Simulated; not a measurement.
# NbC4: what a guessed cell relaxes into, part 2 of 3

Aim: relax a trial structure of NbC4 and see where it ends.

DFT PBE, scalar-relativistic, plane waves, PAW.

### 4 Coarse relaxation, continued

The end of the coarse run is made exact in the group found at a tolerance of 0.06 Å and reduced to its primitive cell.

input.yaml

```yaml
crystal:
  lattice:
    - [-2.4630088393, 2.4630088393, 2.4630088393]
    - [2.4630088393, -2.4630088393, 2.4630088393]
    - [2.4630088393, 2.4630088393, -2.4630088393]
  atoms:
    - { symbol: Nb, position: [0.0, 0.0, 0.0] }
    - { symbol: C, position: [0.5, 0.5, 0.5] }
    - { symbol: C, position: [0.0, 0.0, 0.5] }
    - { symbol: C, position: [0.0, 0.5, 0.0] }
    - { symbol: C, position: [0.5, 0.0, 0.0] }
basis:
  ecutwfc: 420
kpoints:
  mp_grid: { grid: [6, 6, 6] }
hamiltonian:
  xc: pbe
scf:
  occupations: { method: gaussian, width: 0.1 }
  lower_state_search: "off"
output:
  forces: true
  stress: true
  eigenvalues: true
relax:
  adjacent_minimum: "off"
  f_tol: 0.04
  max_steps: 70
  cell: { stress_tol: 0.4 }
```

The run is started by

```bash
$ dft run input.yaml --threads 1 --pin off --max-ram 2560MiB --backend cpu --events-out ev --progress --plain --runs-dir out
```

Log:

```text
Warning: RAYON_NUM_THREADS=1 ignored (pool sized by the plan → 1); use --threads N
Engine: dft, aarch64-unknown-linux-gnu
Pseudopotentials: kind: paw
Pseudopotential: Nb, paw, valence charge 13, recommended cutoff 420 eV (normal), Nb.paw
Pseudopotential: C, paw, valence charge 4, recommended cutoff 420 eV (normal), C.paw
Functional definition: PBE
  parameter kappa = 0.804
  parameter beta = 0.06672455060314922
  exchange = pbe_x(kappa = kappa, mu = beta*pi^2/3)
  correlation = pbe_c(beta = beta)
Crystal: 5 atoms, lattice volume = 59.767 Å³
Basis set: ecut = 420 eV, 1157 PW (Γ), exchange–correlation on 60×60×60 points (8 copies of the dense FFT grid, shifted against one another)
Bands: 20, of which v1, the nominal top of the filled ones, is band 15 counted from 1 (14 counted from 0)
Symmetry: 48 space group operations
Space group: Im-3m (ITA 229), of the structure as read, at distance tolerance 3.9e-5 Å
k-points: 16 of 216
Non-local potential: Nb, projectors of the file, l = 0: 3, l = 1: 2, l = 2: 2, l = 3: 1
Non-local potential: C, projectors of the file, l = 0: 2, l = 1: 2, l = 2: 1
PAW form: soft (Blöchl's): semilocal exchange-correlation on the pseudo side does not see the compensation charge
PAW one-centre angular grid: Nb, 590 points (default); XC on 64 Gauss nodes
PAW one-centre angular grid: C, 110 points (default); XC on 64 Gauss nodes
Initial density: superposition of atomic densities (neutral atoms: chi_scale 0, normalization atom), corrected by the library's trained network
Initial wavefunctions: pseudopotential atomic-orbital guess
Functional: x = pbe(κ = 0.804, μ = 0.2195149727645171), c = pbe(β = 0.06672455060314922)
SCF iter   1: F=—  HF=-5543.055011 eV  |F-HF|=—  |Δ(HF+E_count)|=         —  Δρ=1.12e-2  dr2=1.25e-1  ethr=1.77e-3  ⟨swp⟩=4.8  Hψ=1521  notcnv=0
preconditioner: auto → Kerker (q_TF=auto, 2.419 Å⁻¹)  [metal: Δε(μ)=0.049 eV  Ē_g=7.369 eV  σ=0.100 eV  W_gap=0.27  n_scr=12 (ndim 8)  ℏωp=22.0 eV  f_vac=0.000  D(μ)=4.92/eV (n_scr^D=54)]
SCF iter   2: F=—  HF=-5543.031137 eV  |F-HF|=—  |Δ(HF+E_count)|=   2.39e-2  Δρ=3.85e-3  dr2=1.48e-2  ethr=4.30e-4  ⟨swp⟩=1.2  Hψ=451  notcnv=0  defer=1
SCF iter   3: F=—  HF=-5543.028529 eV  |F-HF|=—  |Δ(HF+E_count)|=   2.61e-3  Δρ=6.17e-4  dr2=8.66e-5  ethr=5.11e-5  ⟨swp⟩=2.1  Hψ=441  notcnv=0  defer=2
SCF iter   4: F=—  HF=-5543.028685 eV  |F-HF|=—  |Δ(HF+E_count)|=   1.56e-4  Δρ=9.28e-5  dr2=2.44e-6  ethr=2.99e-7  ⟨swp⟩=2.0  Hψ=490  notcnv=0  defer=2
SCF iter   5: F=—  HF=-5543.028687 eV  |F-HF|=—  |Δ(HF+E_count)|=   2.28e-6  Δρ=1.81e-5  dr2=2.77e-7  ethr=8.41e-9  ⟨swp⟩=2.0  Hψ=543  notcnv=0  defer=2
SCF iter   6: F=-5543.028687 eV  HF=-5543.028687 eV  |F-HF|=1.08e-8  |Δ(HF+E_count)|=   1.46e-7  Δρ=4.29e-6  dr2=1.47e-8  ethr=3.45e-10  ⟨swp⟩=6.8  Hψ=1341  notcnv=0
SCF 1 converged in 6 iterations: F = -5543.028687 eV  dr2 = 1.47e-8
relax step   1: F+E_penalty+E_count = -5543.02868745 eV  Δ(F+E_penalty+E_count) = +0.000e0 eV  max|allowed force component| = 4.944e-30 eV/Å  Δτ_max = 0.0000 Å  P = +1.197 GPa  Ω = 59.767 Å³  (6 SCF iters, dr2 threshold 1.00e-7 eV, accepted)
Crystal: 5 atoms, lattice volume = 60.206 Å³
Basis set: ecut = 420 eV, 1205 PW (Γ), exchange–correlation on 60×60×60 points (8 copies of the dense FFT grid, shifted against one another)
Initial density: handed on by an earlier stage of this run
Initial wavefunctions: those handed on with the density
iter 1 solved again at ethr=1.38e-6 eV; its pass at ethr=3.10e-3 eV (dr2=4.01e-4 eV) is discarded
SCF iter   1: F=—  HF=-5543.029458 eV  |F-HF|=—  |Δ(HF+E_count)|=         —  Δρ=7.06e-4  dr2=3.55e-4  ethr=1.38e-6  ⟨swp⟩=2.1  Hψ=1880  notcnv=0
preconditioner: auto → Kerker (q_TF=auto, 2.416 Å⁻¹)  [metal: Δε(μ)=0.057 eV  Ē_g=7.357 eV  σ=0.100 eV  W_gap=0.30  n_scr=12 (ndim 8)  ℏωp=21.9 eV  f_vac=0.000  D(μ)=4.83/eV (n_scr^D=54)]
SCF iter   2: F=—  HF=-5543.029402 eV  |F-HF|=—  |Δ(HF+E_count)|=   5.52e-5  Δρ=3.93e-4  dr2=1.23e-4  ethr=1.22e-6  ⟨swp⟩=1.0  Hψ=320  notcnv=0
SCF iter   3: F=—  HF=-5543.029372 eV  |F-HF|=—  |Δ(HF+E_count)|=   3.09e-5  Δρ=8.79e-5  dr2=5.30e-6  ethr=4.25e-7  ⟨swp⟩=2.8  Hψ=560  notcnv=0
iter 4 did not close the SCF: its close was put off for the readings that it lacked (scf_convergence_deferred on its scf_iter line)
SCF iter   4: F=-5543.029375 eV  HF=-5543.029375 eV  |F-HF|=4.56e-7  |Δ(HF+E_count)|=   3.19e-6  Δρ=2.20e-5  dr2=3.49e-7  ethr=1.83e-8  ⟨swp⟩=2.4  Hψ=449  notcnv=0
iter 5 did not close the SCF: its close was put off for the readings that it lacked (scf_convergence_deferred on its scf_iter line)
SCF iter   5: F=-5543.029375 eV  HF=-5543.029375 eV  |F-HF|=2.67e-8  |Δ(HF+E_count)|=   5.07e-7  Δρ=5.12e-6  dr2=1.29e-8  ethr=1.20e-9  ⟨swp⟩=2.0  Hψ=476  notcnv=0
SCF iter   6: F=-5543.029375 eV  HF=-5543.029375 eV  |F-HF|=1.13e-9  |Δ(HF+E_count)|=   3.31e-8  Δρ=8.47e-7  dr2=2.70e-10  ethr=4.43e-11  ⟨swp⟩=1.9  Hψ=903  notcnv=0
SCF 2 converged in 6 iterations: F = -5543.029375 eV  dr2 = 2.70e-10
relax step   2: F+E_penalty+E_count = -5543.02937528 eV  Δ(F+E_penalty+E_count) = -6.878e-4 eV  max|allowed force component| = 2.146e-29 eV/Å  Δτ_max = 0.0000 Å  P = -0.092 GPa  Ω = 60.206 Å³  energy of the carried Pulay correction = -8.191e-4 eV  (6 SCF iters, dr2 threshold 5.00e-7 eV, accepted)
Initial wavefunctions: pseudopotential atomic-orbital guess (no wavefunctions were taken with the density)
iter 1 solved again at ethr=2.05e-9 eV; its pass at ethr=3.10e-3 eV (dr2=5.94e-7 eV) is discarded
SCF iter   1: F=—  HF=-5543.030345 eV  |F-HF|=—  |Δ(HF+E_count)|=         —  Δρ=3.46e-5  dr2=1.28e-7  ethr=2.05e-9  ⟨swp⟩=4.0  Hψ=2533  notcnv=0
SCF iter   2: F=—  HF=-5543.030357 eV  |F-HF|=—  |Δ(HF+E_count)|=   1.22e-5  Δρ=1.82e-5  dr2=2.73e-8  ethr=4.43e-10  ⟨swp⟩=2.2  Hψ=494  notcnv=0
iter 3 did not close the SCF: its close was put off for the readings that it lacked (scf_convergence_deferred on its scf_iter line)
SCF iter   3: F=-5543.030357 eV  HF=-5543.030357 eV  |F-HF|=1.62e-9  |Δ(HF+E_count)|=   1.68e-7  Δρ=2.13e-6  dr2=5.01e-10  ethr=9.41e-11  ⟨swp⟩=2.0  Hψ=487  notcnv=0
iter 4 did not close the SCF: its close was put off for the readings that it lacked (scf_convergence_deferred on its scf_iter line)
SCF iter   4: F=-5543.030357 eV  HF=-5543.030357 eV  |F-HF|=8.19e-12  |Δ(HF+E_count)|=   1.72e-9  Δρ=1.69e-7  dr2=2.17e-11  ethr=1.73e-12  ⟨swp⟩=2.0  Hψ=489  notcnv=0
iter 5 did not close the SCF: its close was put off for the readings that it lacked (scf_convergence_deferred on its scf_iter line)
SCF iter   5: F=-5543.030357 eV  HF=-5543.030357 eV  |F-HF|=2.73e-12  |Δ(HF+E_count)|=  1.36e-11  Δρ=4.97e-8  dr2=1.99e-12  ethr=1.00e-12  ⟨swp⟩=1.0  Hψ=320  notcnv=0
iter 6 did not close the SCF: its close was put off for the readings that it lacked (scf_convergence_deferred on its scf_iter line)
SCF iter   6: F=-5543.030357 eV  HF=-5543.030357 eV  |F-HF|=1.82e-12  |Δ(HF+E_count)|=  1.82e-12  Δρ=9.97e-9  dr2=5.59e-14  ethr=1.00e-12  ⟨swp⟩=1.0  Hψ=320  notcnv=0
SCF iter   7: F=-5543.030357 eV  HF=-5543.030357 eV  |F-HF|=1.82e-12  |Δ(HF+E_count)|=  1.82e-12  Δρ=1.72e-9  dr2=1.35e-15  ethr=1.00e-12  ⟨swp⟩=1.0  Hψ=704  notcnv=0
SCF 3 converged in 7 iterations: F = -5543.030357 eV  dr2 = 1.35e-15
relax step   3: F+E_penalty+E_count = -5543.03035733 eV  Δ(F+E_penalty+E_count) = -9.821e-4 eV  max|allowed force component| = 2.109e-29 eV/Å  Δτ_max = 0.0000 Å  P = -0.074 GPa  Ω = 60.206 Å³  stress off target by 7.43e-2 GPa  SCF on the basis re-selected at this cell (its energy is not comparable with the rows above)  (7 SCF iters)
basis re-selected at this cell: Δ(F+E_penalty+E_count) = -9.821e-4 eV, ΔP = +0.017 GPa vs the last step (what re-selecting the basis moved, of the pressure what is left beyond the Pulay correction that the steps carried, after the strain that the cell walked since its last selection, with what the two solves' SCF thresholds leave and, on support functions, any second-order correction that the steps lacked; it is no measure of the basis error at this ecutwfc). This SCF's stress stands 7.43e-2 GPa from its target on what of the cell is left free (relax.cell.stress_tol is 4.00e-1 GPa) and its largest allowed force component is 2.11e-29 eV/Å (relax.f_tol is 4.00e-2 eV/Å): within both
SCF converged after 7 iterations
Free energy (F): -5543.030357 eV
Harris-Foulkes:  -5543.030357 eV  (|F-HF|=1.82e-12)
Internal energy: -5543.006206 eV  (E = F + TS)
E sigma→0 (E₀):  -5543.018282 eV
Entropy (-TS):   -0.024151 eV (-4.830 meV/atom)
Fermi energy:    8.722139 eV
--- Per-component energies (eV) ---
  E_band       = -154.439310
  E_kinetic    = 713.357626
  E_local      = -1454.475500  (includes V_loc(G=0)·N_el)
  E_nonlocal   = 228.362275
  E_hartree    = 461.525563
  E_xc         = -358.794390
  E_vxc        = -438.994894  (∫ρ·V_xc dr)
  E_paw        = -3463.534451  (= ΣΔE_a)
  E_vpaw       = -125.739963  (= ΣTr[D̂ρ^β])
  E_aug_tail   = 0.000021  (compensation charges beyond the density's cutoff)
  E_ewald      = -1669.447350
  E_smearing   = -0.024151  (= −TS)
  E_closure    = 0.000000  (closes the sum)
  Σ components = -5543.030357   (vs F -5543.030357, Δ=0.00e0)
--- Forces (eV/Å), atoms counted from 1 ---
  atom   1  Nb    -0.00000000     0.00000000    -0.00000000
  atom   2  C      0.00000000     0.00000000    -0.00000000
  atom   3  C      0.00000000    -0.00000000     0.00000000
  atom   4  C      0.00000000    -0.00000000     0.00000000
  atom   5  C      0.00000000    -0.00000000    -0.00000000
  max |Σ_I F_I| component: 1.08e-29 eV/Å
--- Stress (GPa, compression-positive) ---
       -0.074252       0.000000       0.000000
        0.000000      -0.074252       0.000000
        0.000000       0.000000      -0.074252
  P = ⅓ Tr σ = -0.0743 GPa (-0.743 kbar)
--- Band table (eV; the first three rows and the last of 16) ---
  k-point 0: bands = ["-45.7286", "-22.0050", "-22.0050", "-22.0050", "-4.3968", "-0.1749", "-0.1749", "-0.1749", "5.9582", "5.9582", "5.9582", "6.5381", "6.5381", "6.5381", "9.1379", "9.1379", "11.4713", "11.4713", "11.4713", "11.6600"]
  k-point 1: bands = ["-45.7285", "-22.0135", "-22.0079", "-22.0042", "-4.0963", "-0.3726", "-0.3462", "0.0510", "5.6174", "5.8931", "5.9114", "6.2368", "6.5178", "6.5522", "9.0669", "9.5902", "10.5007", "11.0969", "11.5607", "11.6244"]
  k-point 2: bands = ["-45.7283", "-22.0303", "-22.0136", "-22.0025", "-3.2934", "-0.9563", "-0.6424", "0.6150", "4.3923", "5.3248", "5.7813", "5.8290", "6.4783", "8.0522", "8.6438", "8.9645", "9.7886", "11.7640", "11.9010", "11.9671"]
  k-point 15: bands = ["-45.7278", "-22.0297", "-22.0297", "-22.0297", "-0.8049", "-0.8049", "-0.8049", "2.7202", "2.7202", "3.4228", "3.5890", "4.0680", "4.0680", "4.0680", "10.8997", "10.8997", "10.8997", "12.8307", "12.8307", "12.8307"]
--- Relaxed structure (2 steps of the walk, 2 accepted, 1 SCFs on fresh bases) ---
  F+E_penalty+E_count = -5543.03035733 eV   max|allowed force component| = 2.109e-29 eV/Å   (the final SCF, on the basis selected at the relaxed cell)
  cell:  # Å, volume = 60.2063 Å³
    - [-2.4690353248950063, 2.4690353248950063, 2.4690353248950063]
    - [2.4690353248950063, -2.4690353248950063, 2.4690353248950063]
    - [2.4690353248950063, 2.4690353248950063, -2.4690353248950063]
  atoms:
    - { symbol: Nb, position: [-2.8635569602495675e-38, -4.740777634190949e-37, -4.658052655339296e-37] }
    - { symbol: C, position: [0.49999999999999994, 0.49999999999999994, 0.49999999999999994] }
    - { symbol: C, position: [0.0, 0.0, 0.49999999999999994] }
    - { symbol: C, position: [0.0, 0.49999999999999994, 0.0] }
    - { symbol: C, position: [0.49999999999999994, 0.0, 0.0] }
```

Wall time 6.4 s (1 thread of Arm Neoverse N1, shared host); peak memory 0.31 GiB.

The steps of the relaxation:

| step | energy from step 1 (eV/cell) | largest force component (eV/Å) | pressure (GPa) | volume (Å³) |
| --- | --- | --- | --- | --- |
| 1 | 0.0000 | 0.0000 | 1.20 | 59.77 |
| 2 | -0.0007 | 0.0000 | -0.09 | 60.21 |
| 3 | -0.0017 | 0.0000 | -0.07 | 60.21 |

Step 1 is the start. Step 3 repeats the geometry before it on a plane-wave basis chosen anew for that cell, so its energy need not be comparable with the rows above.

Lengths and angles in the start's conventional setting:

|  | before | after | change |
| --- | --- | --- | --- |
| a (Å) | 4.926 | 4.938 | +0.2 % |
| b (Å) | 4.926 | 4.938 | +0.2 % |
| c (Å) | 4.926 | 4.938 | +0.2 % |
| volume (Å³/atom) | 11.95 | 12.04 | +0.7 % |
| shortest distance (Å) | 2.133 | 2.138 | +0.2 % |
| space group (0.01 Å) | Im-3m | Im-3m | same |

Forces and stress were held to the start's 48 operations: a distortion of lower symmetry was not tested.

### 5 Spin check on a coarse mesh

input.yaml

```yaml
crystal:
  lattice:
    - [-2.4690353249, 2.4690353249, 2.4690353249]
    - [2.4690353249, -2.4690353249, 2.4690353249]
    - [2.4690353249, 2.4690353249, -2.4690353249]
  atoms:
    - { symbol: Nb, position: [0.0, 0.0, 0.0], spin: 1.0 }
    - { symbol: C, position: [0.5, 0.5, 0.5] }
    - { symbol: C, position: [0.0, 0.0, 0.5] }
    - { symbol: C, position: [0.0, 0.5, 0.0] }
    - { symbol: C, position: [0.5, 0.0, 0.0] }
basis:
  ecutwfc: 420
kpoints:
  mp_grid: { grid: [6, 6, 6] }
hamiltonian:
  xc: pbe
scf:
  occupations: { method: gaussian, width: 0.1 }
  lower_state_search: "off"
output:
  forces: true
  stress: true
  eigenvalues: true
  populations: true
magnetization:
  spin_polarized: true
```

The run is started by

```bash
$ dft run input.yaml --threads 1 --pin off --max-ram 2560MiB --backend cpu --events-out ev --progress --plain --runs-dir out
```

Log, cut to the lines that bear on the results:

```text
[...]
SCF converged after 16 iterations
Magnetization: -0.0000 μB (14.5000 up, 14.5000 down)
Absolute magnetization: 0.0000 μB (∫|ρ↑−ρ↓|, with the PAW one-centre terms)
Spin contamination: 0.0000 ħ² per cell (⟨S²⟩ above its minimum at these occupations)
[...]
--- Löwdin populations: 5 sites ---
  site symbol       q [e]    m [muB]
     0     Nb     12.3119     0.0000
     1      C      4.1492    -0.0000
     2      C      4.1492    -0.0000
     3      C      4.1492    -0.0000
     4      C      4.1492    -0.0000
  spilling = 0.003154 (of n_electrons = 29.000000)
```

Wall time 7.3 s (1 thread of Arm Neoverse N1, shared host); peak memory 0.31 GiB.

Site by site:

| atom | Löwdin electrons |
| --- | --- |
| Nb1 | 12.31 |
| C2 | 4.15 |
| C3 | 4.15 |
| C4 | 4.15 |
| C5 | 4.15 |

The same cell is solved with trial moments on Nb. The largest site moment that stays is 0.00 μB and the cell's total 0.00 μB. The workflow keeps spin only above 0.25 μB on a site, so the next run goes without spin.

(Continued in part 3 of 3.)
